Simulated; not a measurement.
# Rb3S: one candidate structure, part 2 of 2

Where does Rb3S go from the start given, Cu3Pd type (P4/mmm, No. 123)?

DFT PBE, scalar-relativistic, plane waves, PAW.

## (4) Relaxation repeated

The input, input.yaml:

```yaml
crystal:
  lattice:
    - [5.4411468229, 0.0, 0.0]
    - [0.0, 5.4411468229, 0.0]
    - [0.0, 0.0, 5.4403169535]
  atoms:
    - { symbol: Rb, position: [0.0, 0.5, 0.5] }
    - { symbol: Rb, position: [0.5, 0.0, 0.5] }
    - { symbol: Rb, position: [0.5, 0.5, 0.0] }
    - { symbol: S, position: [0.0, 0.0, 0.0] }
basis:
  ecutwfc: 420
kpoints:
  mp_grid: { grid: [8, 8, 8] }
hamiltonian:
  xc: pbe
scf:
  occupations: { method: gaussian, width: 0.1 }
output:
  forces: true
  stress: true
  eigenvalues: true
relax:
  adjacent_minimum: "off"
  f_tol: 0.01
  max_steps: 80
  cell: { stress_tol: 0.05 }
```

On the command line:

```console
> dft run input.yaml --threads 1 --pin off --max-ram 2560MiB --backend cpu --events-out ev --progress --plain --runs-dir out
```

Output, cut to the lines that bear on the results:

```text
Warning: RAYON_NUM_THREADS=1 ignored (pool sized by the plan → 1); use --threads N
[...]
Pseudopotentials: kind: paw
Pseudopotential: Rb, paw, valence charge 9, recommended cutoff 420 eV (normal), Rb.paw
Pseudopotential: S, paw, valence charge 6, recommended cutoff 420 eV (normal), S.paw
Functional definition: PBE
[...]
Crystal: 4 atoms, lattice volume = 161.066 Å³
Basis set: ecut = 420 eV, 3119 PW (Γ), exchange–correlation on 80×80×80 points (8 copies of the dense FFT grid, shifted against one another)
Bands: 21, of which v1, the nominal top of the filled ones, is band 17 counted from 1 (16 counted from 0)
Symmetry: 16 space group operations
Space group: P4/mmm (ITA 123), of the structure as read, at distance tolerance 5.4e-5 Å
k-points: 75 of 512
[...]
SCF iter   1: F=—  HF=-10705.894241 eV  |F-HF|=—  |Δ(HF+E_count)|=         —  Δρ=1.98e-3  dr2=2.33e-2  ethr=1.77e-3  ⟨swp⟩=9.1  Hψ=8337  notcnv=0
[...]
        0.036822       0.000000       0.000000
        0.000000       0.036822       0.000000
        0.000000       0.000000       0.039407
  P = ⅓ Tr σ = 0.0377 GPa (0.377 kbar)
--- Band table (eV; the first three rows and the last of 75) ---
  k-point 0: bands = ["-23.4053", "-23.2809", "-23.2806", "-7.8309", "-7.8308", "-7.8308", "-7.3263", "-7.3263", "-7.3261", "-7.1453", "-7.1452", "-7.1452", "-5.9259", "3.7064", "3.7064", "3.7067", "3.9925", "6.6492", "6.9891", "6.9899", "7.7162"]
[...]
--- Relaxed structure (1 steps of the walk, 1 accepted, 1 SCFs on fresh bases) ---
  F+E_penalty+E_count = -10705.88988352 eV   max|allowed force component| = 3.648e-29 eV/Å   (the final SCF, on the basis selected at the relaxed cell)
  cell:  # Å, volume = 161.0665 Å³
    - [5.4411468229, 0.0, 0.0]
    - [0.0, 5.4411468229, 0.0]
    - [0.0, 0.0, 5.4403169535]
  atoms:
    - { symbol: Rb, position: [0.0, 0.49999999999999994, 0.5] }
    - { symbol: Rb, position: [0.49999999999999994, 0.0, 0.5] }
    - { symbol: Rb, position: [0.49999999999999994, 0.49999999999999994, 0.0] }
    - { symbol: S, position: [0.0, 0.0, 0.0] }
```

It took 25 s on 1 thread of Arm Neoverse V2, shared host; peak memory 0.5 GiB.

Step by step:

```csv
step,energy from step 1 (eV/cell),largest force component (eV/Å),pressure (GPa),volume (Å³)
1,0.0000,0.0000,0.04,161.07
2,0.0000,0.0000,0.04,161.07
```

Step 1 is the start. Step 2 repeats the geometry before it on a plane-wave basis chosen anew for that cell, so its energy need not be comparable with the rows above.

|  | before | after | change |
| --- | --- | --- | --- |
| a (Å) | 5.441 | 5.441 | 0.0 % |
| b (Å) | 5.441 | 5.441 | 0.0 % |
| c (Å) | 5.440 | 5.440 | 0.0 % |
| volume (Å³/atom) | 40.27 | 40.27 | 0.0 % |
| shortest distance (Å) | 3.847 | 3.847 | 0.0 % |
| space group (0.01 Å) | Pm-3m | Pm-3m | same |

## (5) A further run, with the input changed

input.yaml, as its differences from that of step 4:

```diff
@@ -17,11 +17,8 @@
 scf:
-  occupations: { method: gaussian, width: 0.1 }
+  occupations: { method: fermi_dirac, width: 0.3 }
+  n_extra_bands: 0
+  max_iter: 75
 output:
   forces: true
+  eigenvalues: true
   stress: true
-  eigenvalues: true
-relax:
-  adjacent_minimum: "off"
-  f_tol: 0.01
-  max_steps: 80
-  cell: { stress_tol: 0.05 }
```

On the command line:

```console
> dft run input.yaml --threads 1 --pin off --max-ram 2560MiB --backend cpu --events-out ev --progress --plain --runs-dir out
```

Output:

```text
Error: inconsistent input (scf.n_extra_bands, scf.occupations.method): n_bands = 17 leaves no empty band above the 17 bands per channel that the deck's 33 electrons occupy, and the occupations search for the Fermi level (a smearing at a finite width, or tetrahedra): a level found among occupied bands alone can fill a metal as an insulator; raise scf.n_extra_bands until at least 18 bands are solved (omitted, it auto-derives to 24) (see scf.n_extra_bands in the input reference)
```

Run time: 0.05 s. Hardware: 1 thread of Arm Neoverse V2, shared host; peak memory 0.07 GiB.

## (6) Diagnosis

Nothing was computed: the input was turned down at the start. It says: «inconsistent input (scf.n_extra_bands, scf.occupations.method): n_bands = 17 leaves no empty band above the 17 bands per channel that the deck's 33 electrons occupy ...»

Look at the input: scf.occupations.method is fermi_dirac; scf.occupations.width is 0.3; scf.n_extra_bands is 0. There are no spare bands for the search of the Fermi level.


## (7) Results

What follows sums up all 2 parts. Changes of volume or cell count from the first structure of part 1.

Formation energies count from the elements, computed with the same settings in runs not shown here.

| quantity | value |
| --- | --- |
| cell | a = 5.441 Å, b = 5.441 Å, c = 5.441 Å, α = 90.00°, β = 90.00°, γ = 90.00° |
| space group | Pm-3m (No. 221) |
| volume | 40.27 Å³/atom |
| gap on the mesh | none (metal) |
| formation energy from the elements | -0.444 eV/atom |

What this shows: The structure ended in another space group than at the start: P4/mmm to Pm-3m. With -0.44 eV/atom it lies under the elements, which doesn't yet make it stable against other compounds of them. Spin polarisation is off in the runs that give these values; a magnetic solution could lie lower.
